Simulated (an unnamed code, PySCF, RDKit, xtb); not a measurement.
# CH4FMgN: a search for the lowest isomer

Task: start from the formula CH4FMgN, draw up candidate structures, narrow them down in stages, and characterise the one that lies lowest at 298.15 K.

Plan: many cheap relaxations first (GFN2-xTB), then density-functional screening, relaxation at PBE0-D3(BJ)/def2-SVP, vibrations and a final energy. The numbers are computed, not measured.

7 further runs of the same task are left out: 7 set aside as unsound or not needed.

## (1) Possible bonding patterns

A program enumerates the bonding patterns with one Lewis structure each (two rings at most, one unusual centre or charged pair), with their diastereomers. O–O, O–halogen and N–halogen bonds and N–N–N chains are not drawn. That gives 15 candidates.

c125 [F][Mg-]1[CH2][NH2+]1; c146 F/C=[NH+]/[MgH2-]; c174 FC[NH][MgH]; c186 C[NH][Mg][F]; c294 F[C@@H]1[NH2+][MgH-]1; c316 F/C=[NH+]\[MgH2-]; c354 [NH3+][C-](F)[MgH]; c454 [CH2+][Mg-]([NH2])[F]; c499 C=[NH+][MgH-][F]; c567 N[C@H](F)[MgH]; c607 [CH2-][NH2+][Mg][F]; c637 [NH2][Mg][CH2]F; c640 N[CH2][Mg][F]; c861 F[CH-][NH2+][MgH]; c968 [NH3+][CH-][Mg][F].

Candidates are built by distance geometry, with a force field where one applies, in up to four conformers (letters a to d). 7 starts with atoms placed at random are added, to find patterns that the rules miss.

## (2) First filter: tight binding

All 24 starts are relaxed the same way. One of them, c968a (enumerated, embedded by distance geometry and UFF), in full:

start.xyz

```xyz
8
c968a
C     -0.654980     0.161615     1.387689
F     -0.103885     4.230906     1.491453
Mg    -0.367535     2.290505     1.505924
N     -2.019797    -0.131447     0.995583
H     -2.167998    -1.146642     0.950763
H     -2.707947     0.335973     1.675230
H     -2.154930     0.257475     0.029267
H     -0.465661    -0.282616     2.446380
```

On the command line:

```bash
xtb start.xyz --gfn 2 --opt
```

What it wrote (excerpt; [...] marks lines left out):

```text
* xtb version 6.7.1
[...]
          :  # basis functions                  26          :
[...]
          :  # electrons                        22          :
[...]
          :  Hamiltonian                  GFN2-xTB          :
[...]
          :  net charge                          0          :
          :  unpaired electrons                  0          :
[...]
   *** convergence criteria satisfied after 20 iterations ***
[...]
   *** GEOMETRY OPTIMIZATION CONVERGED AFTER 34 ITERATIONS ***
[...]
   *** convergence criteria satisfied after 3 iterations ***
[...]
         ::                     SUMMARY                     ::
         :::::::::::::::::::::::::::::::::::::::::::::::::::::
         :: total energy             -12.315292102329 Eh    ::
         :: gradient norm              0.000767285967 Eh/a0 ::
         :: HOMO-LUMO gap              2.115279667619 eV    ::
         ::.................................................::
         :: SCC energy               -12.391581923723 Eh    ::
         :: -> isotropic ES            0.097758727442 Eh    ::
         :: -> anisotropic ES         -0.001135263474 Eh    ::
         :: -> anisotropic XC          0.003605906268 Eh    ::
         :: -> dispersion             -0.003204557194 Eh    ::
         :: repulsion energy           0.076289821394 Eh    ::
         :: add. restraining           0.000000000000 Eh    ::
         :: total charge              -0.000000000000 e     ::
         :::::::::::::::::::::::::::::::::::::::::::::::::::::
[...]
        11        2.0000           -0.2927823              -7.9670 (HOMO)
        12                         -0.2150472              -5.8517 (LUMO)
[...]
     #   Z          covCN         q      C6AA      α(0)
     1   6 C        2.616    -0.282    35.775     9.782
     2   9 F        0.638    -0.537    15.410     4.632
     3  12 Mg       1.636     0.299   112.349    24.989
     4   7 N        3.646    -0.157    24.381     7.334
     5   1 H        0.860     0.203     1.093     1.637
     6   1 H        0.878     0.281     0.771     1.375
     7   1 H        0.860     0.217     1.023     1.584
     8   1 H        0.931    -0.024     3.513     2.931
[...]
     #   Z sym  total        # sym  WBO       # sym  WBO       # sym  WBO
 ---------------------------------------------------------------------------
     1   6 C    3.073 --     3 Mg   1.219     8 H    0.947     4 N    0.854
     2   9 F    0.842 --     3 Mg   0.727
     3  12 Mg   2.031 --     1 C    1.219     2 F    0.727
     4   7 N    3.628 --     5 H    0.941     7 H    0.939     6 H    0.859
                             1 C    0.854
     5   1 H    0.959 --     4 N    0.941
     6   1 H    0.921 --     4 N    0.859
     7   1 H    0.953 --     4 N    0.939
     8   1 H    0.999 --     1 C    0.947
 ---------------------------------------------------------------------------
[...]
molecular dipole:
                 x           y           z       tot (Debye)
 q only:       -0.423      -1.213      -0.608
   full:       -0.549      -0.877      -0.233       2.697
molecular quadrupole (traceless):
[...]
          | TOTAL ENERGY              -12.315292102329 Eh   |
          | GRADIENT NORM               0.000767285967 Eh/α |
          | HOMO-LUMO GAP               2.115279667619 eV   |
           -------------------------------------------------
[...]
```

## (3) Distinct minima at GFN2-xTB

23 of the 24 relaxations converged; 11 ended on a minimum already found. 12 distinct structures remain:

| label | start | SMILES after | spin | energy (kcal/mol) | note |
| --- | --- | --- | --- | --- | --- |
| c499a | drawn and random | [CH2][NH][MgH][F] ‡ | singlet | 0.0 |  |
| c186a | drawn | C[NH][Mg][F] | singlet | 8.5 |  |
| c640a | drawn and random | N[CH2][Mg][F] | singlet | 13.1 |  |
| c125a | drawn | N[CH2][Mg][F] | singlet | 18.4 | bonds changed |
| c562 | random and drawn | [NH2][CH][MgH][F] ‡ | singlet | 26.6 |  |
| c607a | drawn | [CH2-][NH2+][Mg][F] | singlet | 42.1 |  |
| c316a | drawn | [CH]1[NH][MgH2][F]1 ‡ | singlet | 44.6 | bonds changed |
| c146a | drawn | [F][CH][NH][MgH2] ‡ | singlet | 46.1 |  |
| c637a | drawn | [NH2][Mg]1[CH2][F]1 ‡ | singlet | 71.2 | bonds changed |
| c968a | drawn | [NH3+][CH-][Mg][F] | singlet | 73.9 |  |
| c354a | drawn | [H][H][Mg][C]([NH2])[F] ‡ | singlet | 99.1 | bonds changed |
| c555 | random | [H][H].[NH2][Mg][C][F] ‡ | singlet | 170.3 | loosely bound |

‡ marks the bonded skeleton alone, with all bonds drawn single: no Lewis structure was assigned that passes a check against the bond lengths.

## (4) Screening with a density functional

A choice of the minima (the low ones first, few conformers of a pattern, up to a cap) and the lowest that fell apart get a single point at r2SCAN-D4/def2-SVP on the tight-binding geometry, and one at HF/STO-3G for comparison. The lowest singlets are also tried as triplets at the same geometry (label ending in t). The first, c499a:

input.yaml

```yaml
crystal:
  periodic: [false, false, false]
  atoms:
    - {symbol: C, position_ang: [1.309108, -2.284493, -2.020726]}
    - {symbol: F, position_ang: [1.889593, -2.118722, 0.888248]}
    - {symbol: Mg, position_ang: [0.311929, -1.518677, 0.525931]}
    - {symbol: N, position_ang: [0.234210, -1.789536, -1.612074]}
    - {symbol: H, position_ang: [2.078327, -2.492067, -1.289963]}
    - {symbol: H, position_ang: [1.515282, -2.518479, -3.069862]}
    - {symbol: H, position_ang: [-0.471989, -1.605113, -2.324707]}
    - {symbol: H, position_ang: [-0.752786, -0.943534, 1.486830]}
basis:
  gaussian:
    orbitals: def2-SVP
hamiltonian:
  xc: {name: r2SCAN}
  dispersion: d4
scf:
  lower_state_search: off
```

On the command line:

```bash
dft run input.yaml --threads 1 --pin off --max-ram 2610MiB --events-out events.jsonl --progress --plain --runs-dir runs
```

What it wrote (excerpt; [...] marks lines left out):

```text
Warning: RAYON_NUM_THREADS=1 ignored (pool sized by the plan → 1); use --threads N
Functional definition: r2SCAN
  name "r2SCAN"
[...]
889 factors; their error is unknown
[...]
mean field -10745.10251204 eV, -394.8752340253 hartree, gradient 1.7e-6 eV, S^2 0.000000; 0 other end points of the search recorded, 0 dependent functions left out
reference -10745.10253024 eV, -394.8752346941 hartree; 19, 19 occupied and 61, 61 virtual orbitals, 889 factors
Total energy: -10745.13182503 eV, -394.8763112579 hartree
Checks for a lower state left out: stability, starts, cluster_reference, orbital_swaps, neighbouring_geometries, increment
```

Wall time 4.5 s (1 thread of AMD EPYC (Zen 3), shared host).

Relative energies in kcal/mol, each column from its lowest structure that stays in one piece:

```csv
label,SMILES,spin,GFN2-xTB,HF/STO-3G,r2SCAN-D4/def2-SVP
c499a,[CH2][NH][MgH][F] ‡,singlet,0.0,28.6,0.0
c186a,C[NH][Mg][F],singlet,8.5,0.0,1.4
c640a,N[CH2][Mg][F],singlet,13.1,41.9,13.0
c125a,N[CH2][Mg][F],singlet,18.4,31.5,19.6
c640at,N[CH2][Mg][F],triplet,–,–,39.9
c186at,C[NH][Mg][F],triplet,–,–,46.6
c499at,[CH2][NH][MgH][F] ‡,triplet,–,–,103.1
```

‡ marks the bonded skeleton alone, with all bonds drawn single: no Lewis structure was assigned that passes a check against the bond lengths.

## (5) Third filter: density-functional geometries

4 candidates are relaxed at PBE0-D3(BJ)/def2-SVP (chosen among the lowest in one piece). The first, c499a:

input.yaml: that of step 4 with these lines changed.

```diff
@@ -6,3 +6,3 @@
     - {symbol: Mg, position_ang: [0.311929, -1.518677, 0.525931]}
-    - {symbol: N, position_ang: [0.234210, -1.789536, -1.612074]}
+    - {symbol: "N", position_ang: [0.234210, -1.789536, -1.612074]}
     - {symbol: H, position_ang: [2.078327, -2.492067, -1.289963]}
@@ -12,8 +12,5 @@
 basis:
-  gaussian:
-    orbitals: def2-SVP
-hamiltonian:
-  xc: {name: r2SCAN}
-  dispersion: d4
-scf:
-  lower_state_search: off
+  gaussian: {orbitals: def2-SVP}
+hamiltonian: {xc: pbe0, dispersion: d3bj}
+scf: {lower_state_search: off}
+relax: {f_tol: 0.003}
```

On the command line:

```bash
dft run input.yaml --threads 1 --pin off --max-ram 2610MiB --events-out events.jsonl --progress --plain --runs-dir runs
```

What it wrote (excerpt; [...] marks lines left out):

```text
Warning: RAYON_NUM_THREADS=1 ignored (pool sized by the plan → 1); use --threads N
[...]
Functional definition: PBE0
  name "PBE0"
[...]
833 factors; integrals over basis functions are off by at most 5.6e-4 eV
[...]
mean field -10739.95121590 eV, -394.6859273838 hartree, gradient 2.3e-6 eV, S^2 0.000000; 0 other end points of the search recorded, 0 dependent functions left out
[...]
reference -10739.95125706 eV, -394.6859288964 hartree; 19, 19 occupied and 61, 61 virtual orbitals, 833 factors
relax step   1: F+E_penalty+E_count = -10740.06112565 eV  Δ(F+E_penalty+E_count) = +0.000e0 eV  max|allowed force component| = 1.629e0 eV/Å  Δτ_max = 0.0000 Å  (14 SCF iters, accepted)
[...]
relax step   7: F+E_penalty+E_count = -10740.42084709 eV  Δ(F+E_penalty+E_count) = -5.270e-5 eV  max|allowed force component| = 8.943e-3 eV/Å  Δτ_max = 0.0044 Å  (14 SCF iters, accepted)
[...]
Total energy: -10740.42089067 eV, -394.7031876135 hartree
Atom 0 at     1.340843    -2.301476    -2.037050 Å, force    -0.000788     0.000425     0.000533 eV/Å
Atom 1 at     2.007448    -2.180224     0.751689 Å, force    -0.000403     0.000126    -0.000348 eV/Å
Atom 2 at     0.338301    -1.514691     0.629906 Å, force     0.000289     0.000008     0.000908 eV/Å
Atom 3 at     0.290582    -1.799490    -1.524536 Å, force     0.000125    -0.000194    -0.000834 eV/Å
Atom 4 at     2.165242    -2.541233    -1.347338 Å, force     0.000652    -0.000320    -0.000230 eV/Å
Atom 5 at     1.443840    -2.496027    -3.115965 Å, force     0.000291    -0.000164    -0.000335 eV/Å
Atom 6 at    -0.450531    -1.591400    -2.197271 Å, force     0.000106    -0.000012     0.000179 eV/Å
Atom 7 at    -1.022051    -0.846080     1.424240 Å, force    -0.000272     0.000132     0.000127 eV/Å
Dipole moment:    -0.096119    -0.138564    -1.259319 e Å
Checks for a lower state left out: stability, starts, cluster_reference, orbital_swaps, neighbouring_geometries, increment
```

Run time: 59 s. Hardware: 1 thread of AMD EPYC (Zen 3), shared host.

Energy change by step (eV): 0.0000, -0.3047, -0.3547, -0.3388, -0.3584, -0.3597, -0.3597, -0.3597.

After the run. Bond lengths: F2–Mg3 1.801 Å, C1–N4 1.272 Å, Mg3–N4 2.174 Å, C1–H5 1.101 Å, C1–H6 1.101 Å, N4–H7 1.022 Å, Mg3–H8 1.711 Å. Angles: F2–Mg3–N4 92.2°, C1–N4–Mg3 115.7°, F2–Mg3–H8 148.2°, N4–Mg3–H8 119.6°, C1–N4–H7 114.4°, Mg3–N4–H7 129.9°, N4–C1–H5 116.9°, N4–C1–H6 122.8°, H5–C1–H6 120.3°.

## (6) Ranking at PBE0-D3(BJ)/def2-SVP

| label | spin | r2SCAN-D4/def2-SVP (kcal/mol) | PBE0-D3(BJ)/def2-SVP, relaxed (kcal/mol) | time | note |
| --- | --- | --- | --- | --- | --- |
| c186a | singlet | 1.4 | 0.0 | 92 s |  |
| c499a | singlet | 0.0 | 14.4 | 59 s |  |
| c125a | singlet | 19.6 | 14.4 | 2 min | rearranged to [F][Mg]1[CH2][NH2]1 ‡ |
| c640a | singlet | 13.0 | 21.8 | 83 s |  |

‡ marks the bonded skeleton alone, with all bonds drawn single: no Lewis structure was assigned that passes a check against the bond lengths.

c186a: Bond lengths: F2–Mg3 1.763 Å, C1–N4 1.444 Å, Mg3–N4 1.887 Å, C1–H5 1.109 Å, C1–H6 1.109 Å, C1–H7 1.104 Å, N4–H8 1.017 Å. Angles: F2–Mg3–N4 179.8°, C1–N4–Mg3 129.9°, C1–N4–H8 109.9°, Mg3–N4–H8 120.2°, N4–C1–H5 113.5°, N4–C1–H6 113.5°, N4–C1–H7 111.0°, H5–C1–H6 106.5°, H5–C1–H7 105.8°, H6–C1–H7 105.8°.

c499a: Bond lengths: F2–Mg3 1.801 Å, C1–N4 1.272 Å, Mg3–N4 2.174 Å, C1–H5 1.101 Å, C1–H6 1.101 Å, N4–H7 1.022 Å, Mg3–H8 1.711 Å. Angles: F2–Mg3–N4 92.2°, C1–N4–Mg3 115.7°, F2–Mg3–H8 148.2°, N4–Mg3–H8 119.6°, C1–N4–H7 114.4°, Mg3–N4–H7 129.9°, N4–C1–H5 116.9°, N4–C1–H6 122.8°, H5–C1–H6 120.3°.

c125a: Bond lengths: C1–Mg3 2.062 Å, F2–Mg3 1.769 Å, C1–N4 1.524 Å, Mg3–N4 2.166 Å, C1–H5 1.100 Å, C1–H6 1.102 Å, N4–H7 1.021 Å, N4–H8 1.020 Å. Some angles: C1–Mg3–F2 176.9°, C1–Mg3–N4 42.2°, F2–Mg3–N4 140.7°, Mg3–C1–N4 72.6°, C1–N4–Mg3 65.3°, Mg3–C1–H5 134.3°, Mg3–C1–H6 113.9°, N4–C1–H5 112.5°, N4–C1–H6 108.3°, C1–N4–H7 114.3°.

c640a: Bond lengths: C1–Mg3 2.139 Å, F2–Mg3 1.769 Å, C1–N4 1.466 Å, N4–H5 1.017 Å, N4–H6 1.017 Å, C1–H7 1.104 Å, C1–H8 1.104 Å. Angles: C1–Mg3–F2 173.7°, Mg3–C1–N4 118.0°, Mg3–C1–H7 108.9°, Mg3–C1–H8 108.9°, N4–C1–H7 108.2°, N4–C1–H8 108.2°, C1–N4–H5 111.6°, C1–N4–H6 111.6°, H7–C1–H8 103.7°, H5–N4–H6 106.3°.

## (7) Harmonic analysis of the finalists

The lowest few in one piece go on as finalists (c640a drops out). Harmonic vibrations at PBE0-D3(BJ)/def2-SVP test each finalist and give the zero-point energy and the thermal terms. The first, c186a:

input.yaml

```yaml
crystal:
  periodic: [false, false, false]
  atoms:
    - {symbol: C, position_ang: [-1.831504, -0.051925, 0.639539]}
    - {symbol: F, position_ang: [0.014212, 3.888379, 2.444639]}
    - {symbol: Mg, position_ang: [-0.547400, 2.248016, 2.124389]}
    - {symbol: N, position_ang: [-1.146153, 0.489841, 1.789067]}
    - {symbol: H, position_ang: [-1.267746, -0.857686, 0.127329]}
    - {symbol: H, position_ang: [-2.831438, -0.468451, 0.876291]}
    - {symbol: H, position_ang: [-2.002765, 0.727825, -0.123178]}
    - {symbol: H, position_ang: [-0.996961, -0.241038, 2.480021]}
basis:
  gaussian: {orbitals: def2-SVP}
hamiltonian: {xc: pbe0, dispersion: d3bj}
scf: {lower_state_search: "off"}
phonons: {}
```

On the command line:

```bash
dft run input.yaml --threads 1 --pin off --max-ram 2610MiB --events-out events.jsonl --progress --plain --runs-dir runs
```

What it wrote (excerpt; [...] marks lines left out):

```text
Warning: RAYON_NUM_THREADS=1 ignored (pool sized by the plan → 1); use --threads N
[... 2 set-up lines as earlier in the session ...]
[...]
834 factors; integrals over basis functions are off by at most 3.2e-4 eV
[...]
mean field -10740.94400637 eV, -394.7224117608 hartree, gradient 1.6e-6 eV, S^2 0.000000; 0 other end points of the search recorded, 0 dependent functions left out
[...]
reference -10740.94404351 eV, -394.7224131255 hartree; 19, 19 occupied and 61, 61 virtual orbitals, 834 factors
[...]
834 factors; integrals over basis functions are off by at most 3.2e-4 eV
mean field -10740.94384122 eV, -394.7224056917 hartree, gradient 2.4e-6 eV, S^2 0.000000; 0 other end points of the search recorded, 0 dependent functions left out
[...]
reference -10740.94387835 eV, -394.7224070561 hartree; 19, 19 occupied and 61, 61 virtual orbitals, 834 factors
[...]
834 factors; integrals over basis functions are off by at most 3.2e-4 eV
[...]
Atom 1 at     0.014212     3.888379     2.444639 Å, force     0.000209     0.000104     0.000025 eV/Å
Atom 2 at    -0.547400     2.248016     2.124389 Å, force    -0.000524    -0.000442     0.000017 eV/Å
Atom 3 at    -1.146153     0.489841     1.789067 Å, force     0.000610     0.000690    -0.000850 eV/Å
Atom 4 at    -1.267746    -0.857686     0.127329 Å, force     0.000226     0.000190     0.000206 eV/Å
Atom 5 at    -2.831438    -0.468451     0.876291 Å, force    -0.000156    -0.000125     0.000141 eV/Å
Atom 6 at    -2.002765     0.727825    -0.123178 Å, force     0.000212     0.000189     0.000074 eV/Å
Atom 7 at    -0.996961    -0.241038     2.480021 Å, force    -0.000301    -0.000294    -0.000019 eV/Å
Dipole moment:    -0.120101    -0.428090    -0.028978 e Å
Vibrations: 100.76 125.92 165.60 241.91 464.71 519.06 824.28 1068.43 1131.14 1167.22 1375.31 1452.52 1456.91 1496.05 2977.18 3028.73 3086.27 3594.21 cm⁻¹, zero-point energy 1.504934 eV
Checks for a lower state left out: stability, starts, cluster_reference, orbital_swaps, neighbouring_geometries, increment
```

Run time: 2.9 min. Hardware: 1 thread of AMD EPYC (Zen 3), shared host.

## (8) Thermal terms of the finalists

At 298.15 K and 1 atm, ideal gas, rigid rotor and harmonic oscillator:

```
label                 SMILES     spin  point group  lowest mode (cm⁻¹)  zero-point (kcal/mol)  G − E (kcal/mol)
c186a           C[NH][Mg][F]  singlet           Cs                 101                   34.7              16.3
c499a    [CH2][NH][MgH][F] ‡  singlet           Cs                 138                   31.7              13.6
c125a  [F][Mg]1[CH2][NH2]1 ‡  singlet           C1                 129                   34.6              16.1
```

Chiral structures get −RT ln 2 for their mirror image.

‡ marks the bonded skeleton alone, with all bonds drawn single: no Lewis structure was assigned that passes a check against the bond lengths.

## (9) Last filter: a higher level

Each finalist gets a single point at CCSD(T)/def2-TZVP.

c186a, CCSD(T)/def2-TZVP:

input.yaml: that of step 7 with these lines changed.

```diff
@@ -1 +1,4 @@
+basis:
+  gaussian:
+    orbitals: def2-TZVP
 crystal:
@@ -11,6 +14,4 @@
     - {symbol: H, position_ang: [-0.996961, -0.241038, 2.480021]}
-basis:
-  gaussian: {orbitals: def2-SVP}
-hamiltonian: {xc: pbe0, dispersion: d3bj}
-scf: {lower_state_search: "off"}
-phonons: {}
+correlation:
+  method: ccsd_t
+  frozen_orbitals: {Mg: 1, C: 1, H: 0, "N": 1, F: 1}
```

On the command line:

```bash
dft run input.yaml --threads 1 --pin off --max-ram 2610MiB --events-out events.jsonl --progress --plain --runs-dir runs
```

What it wrote (excerpt; [...] marks lines left out):

```text
Warning: RAYON_NUM_THREADS=1 ignored (pool sized by the plan → 1); use --threads N
Functional definition: HF
  name "HF"
[...]
1079 factors; integrals over basis functions are off by at most 1.3e-3 eV
[...]
mean field -10716.99743285 eV, -393.8423914155 hartree, gradient 9.2e-6 eV, S^2 0.000000; 0 other end points of the search recorded, 0 dependent functions left out
4 core orbitals not correlated: weight in the atoms' cores, before any rotation towards them, 1.000 or more for the frozen orbitals, at most 0.000 for the correlated occupied ones
reference -10716.99743285 eV, -393.8423914155 hartree; 15, 15 occupied and 130, 130 virtual orbitals, 1079 factors
second order -22.79414370 eV of doubles, -0.00000000 eV of singles
cycle   1  -22.91797711 eV  change   -1.2e-1 eV  update   9.5e-2
[...]
cycle   9  -23.43925121 eV  change   -5.0e-6 eV  update   3.1e-5
perturbative correction -0.66493104 eV, -0.0244357650 hartree
Total energy: -10741.10161510 eV, -394.7282037748 hartree
```

Run time: 97 s. Hardware: 1 thread of AMD EPYC (Zen 3), shared host; peak memory 1.2 GiB.

## (10) c499a at CCSD(T)/def2-TZVP

input.yaml

```yaml
crystal:
  periodic: [false, false, false]
  atoms:
    - symbol: C
      position_ang: [1.340843, -2.301476, -2.037050]
    - symbol: F
      position_ang: [2.007448, -2.180224, 0.751689]
    - symbol: Mg
      position_ang: [0.338301, -1.514691, 0.629906]
    - symbol: N
      position_ang: [0.290582, -1.799490, -1.524536]
    - symbol: H
      position_ang: [2.165242, -2.541233, -1.347338]
    - symbol: H
      position_ang: [1.443840, -2.496027, -3.115965]
    - symbol: H
      position_ang: [-0.450531, -1.591400, -2.197271]
    - symbol: H
      position_ang: [-1.022051, -0.846080, 1.424240]
basis:
  gaussian:
    orbitals: def2-TZVP
correlation:
  method: ccsd_t
  frozen_orbitals: {Mg: 1, C: 1, H: 0, "N": 1, F: 1}
```

On the command line:

```bash
dft run input.yaml --threads 1 --pin off --max-ram 2610MiB --events-out events.jsonl --progress --plain --runs-dir runs
```

What it wrote (excerpt; [...] marks lines left out):

```text
Warning: RAYON_NUM_THREADS=1 ignored (pool sized by the plan → 1); use --threads N
[... 2 set-up lines as earlier in the session ...]
[...]
1077 factors; integrals over basis functions are off by at most 1.3e-3 eV
[...]
mean field -10716.67062919 eV, -393.8303816026 hartree, gradient 2.7e-6 eV, S^2 0.000000; 0 other end points of the search recorded, 0 dependent functions left out
4 core orbitals not correlated: weight in the atoms' cores, before any rotation towards them, 1.000 or more for the frozen orbitals, at most 0.000 for the correlated occupied ones
reference -10716.67062919 eV, -393.8303816026 hartree; 15, 15 occupied and 130, 130 virtual orbitals, 1077 factors
second order -22.39134877 eV of doubles, -0.00000000 eV of singles
cycle   1  -22.58563384 eV  change   -1.9e-1 eV  update   9.9e-2
[...]
cycle   9  -23.18267818 eV  change    8.0e-6 eV  update   3.7e-5
perturbative correction -0.68451648 eV, -0.0251555165 hartree
Total energy: -10740.53782385 eV, -394.7074848285 hartree
```

Run time: 86 s. Hardware: 1 thread of AMD EPYC (Zen 3), shared host; peak memory 1.2 GiB.

(Continued in part 2 of 2.)
